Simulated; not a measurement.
# GeH3O (SMILES [O][GeH3]): UCCSD/def2-TZVP

What is the vertical doublet–quartet gap of GeH3O at UCCSD/def2-TZVP? 

Program for the calculation: unnamed code.

53 further runs of the same task are left out: 1 that didn't finish, 52 set aside as unsound or not needed. Runs told in other sessions of the task aren't counted.

## (1) The molecule

The species is GeH3O (5 atoms), meant as a doublet with charge 0. As SMILES, `[O][GeH3]`. The coordinates come from a PBE0-D4/def2-TZVP relaxation.

Bond lengths: O1–Ge2 1.795 Å, Ge2–H3 1.536 Å, Ge2–H4 1.536 Å, Ge2–H5 1.537 Å. Angles: O1–Ge2–H3 109.7°, O1–Ge2–H4 109.7°, O1–Ge2–H5 102.4°, H3–Ge2–H4 111.5°, H3–Ge2–H5 111.6°, H4–Ge2–H5 111.6°.

## (2) A single-point energy at UCCSD/def2-TZVP

The input, run.yaml:

```yaml
crystal:
  periodic: [false, false, false]
  atoms:
    - {symbol: O, position_ang: [-1.443900, 0.418600, 0.777300]}
    - {symbol: Ge, position_ang: [0.072300, -0.056300, -0.056900]}
    - {symbol: H, position_ang: [-0.162200, -0.091200, -1.574700]}
    - {symbol: H, position_ang: [0.548000, -1.418100, 0.471500]}
    - {symbol: H, position_ang: [1.035700, 1.073400, 0.341400]}
basis:
  gaussian: {orbitals: def2-TZVP}
magnetization: {spin_polarized: true, initial_magnetization: 1}
correlation: {method: ccsd, frozen_orbitals: {Ge: 9, H: 0, O: 1}}
accuracy: high
scf: {omitted_lower_state_checks: [cluster_reference, increment]}
```

Started as:

```console
$ dft run run.yaml --threads 1 --pin off --max-ram 3480MiB --events-out events.jsonl --progress --plain --runs-dir runs
```

Output:

```text
Warning: RAYON_NUM_THREADS=1 ignored (pool sized by the plan → 1); use --threads N
[... 14 lines left out ...]
10 core orbitals not correlated: weight in the atoms' cores, before any rotation towards them, 1.000 or more for the frozen orbitals, at most 0.000 for the correlated occupied ones
[... 38 lines left out ...]
Total energy: -58570.67156301 eV, -2152.4324793136 hartree
Checks for a lower state left out: cluster_reference, increment
```

Wall time 88 s (1 thread of Arm Neoverse V1, shared host); peak memory 1.1 GiB.

## (3) The quartet at the same level

The input, job.yaml:

```yaml
crystal:
  periodic: [false, false, false]
  atoms:
    - {symbol: O, position_ang: [-1.443900, 0.418600, 0.777300]}
    - {symbol: Ge, position_ang: [0.072300, -0.056300, -0.056900]}
    - {symbol: H, position_ang: [-0.162200, -0.091200, -1.574700]}
    - {symbol: H, position_ang: [0.548000, -1.418100, 0.471500]}
    - {symbol: H, position_ang: [1.035700, 1.073400, 0.341400]}
basis:
  gaussian:
    orbitals: def2-TZVP
scf:
  omitted_lower_state_checks: [cluster_reference, increment]
accuracy: high
magnetization:
  spin_polarized: true
  initial_magnetization: 3
correlation:
  method: ccsd
  frozen_orbitals: {Ge: 9, H: 0, O: 1}
```

Started as:

```console
$ dft run job.yaml --threads 1 --pin off --max-ram 3480MiB --events-out events.jsonl --progress --plain --runs-dir runs
```

Output:

```text
Warning: RAYON_NUM_THREADS=1 ignored (pool sized by the plan → 1); use --threads N
[... 13 lines left out ...]
10 core orbitals not correlated: weight in the atoms' cores, before any rotation towards them, 1.000 or more for the frozen orbitals, at most 0.000 for the correlated occupied ones
[... 39 lines left out ...]
Total energy: -58564.05852407 eV, -2152.1894546150 hartree
Checks for a lower state left out: cluster_reference, increment
```

Wall time 80 s (1 thread of Arm Neoverse V1, shared host); peak memory 1.1 GiB.

## (4) What came out

At UCCSD/def2-TZVP, 10 core orbitals frozen:

| quantity | value |
| --- | --- |
| doublet: total energy | -2152.43248 Eh |
| doublet: correlation energy (10 core orbitals frozen) | -465.7 mEh |
| doublet: ⟨S²⟩ of the reference determinant | 0.758 |
| doublet: T1 diagnostic | 0.016 |
| quartet: total energy | -2152.18945 Eh |
| quartet: correlation energy (10 core orbitals frozen) | -449.6 mEh |
| quartet: ⟨S²⟩ of the reference determinant | 3.765 |
| quartet: T1 diagnostic | 0.046 |
| vertical energy of the quartet above the doublet | 6.613 eV |

What this shows: At this shape the quartet lies 6.61 eV (153 kcal/mol) above the doublet. The T1 diagnostic (quartet) of 0.046 is above the customary mark for such species, so a single reference may not serve.
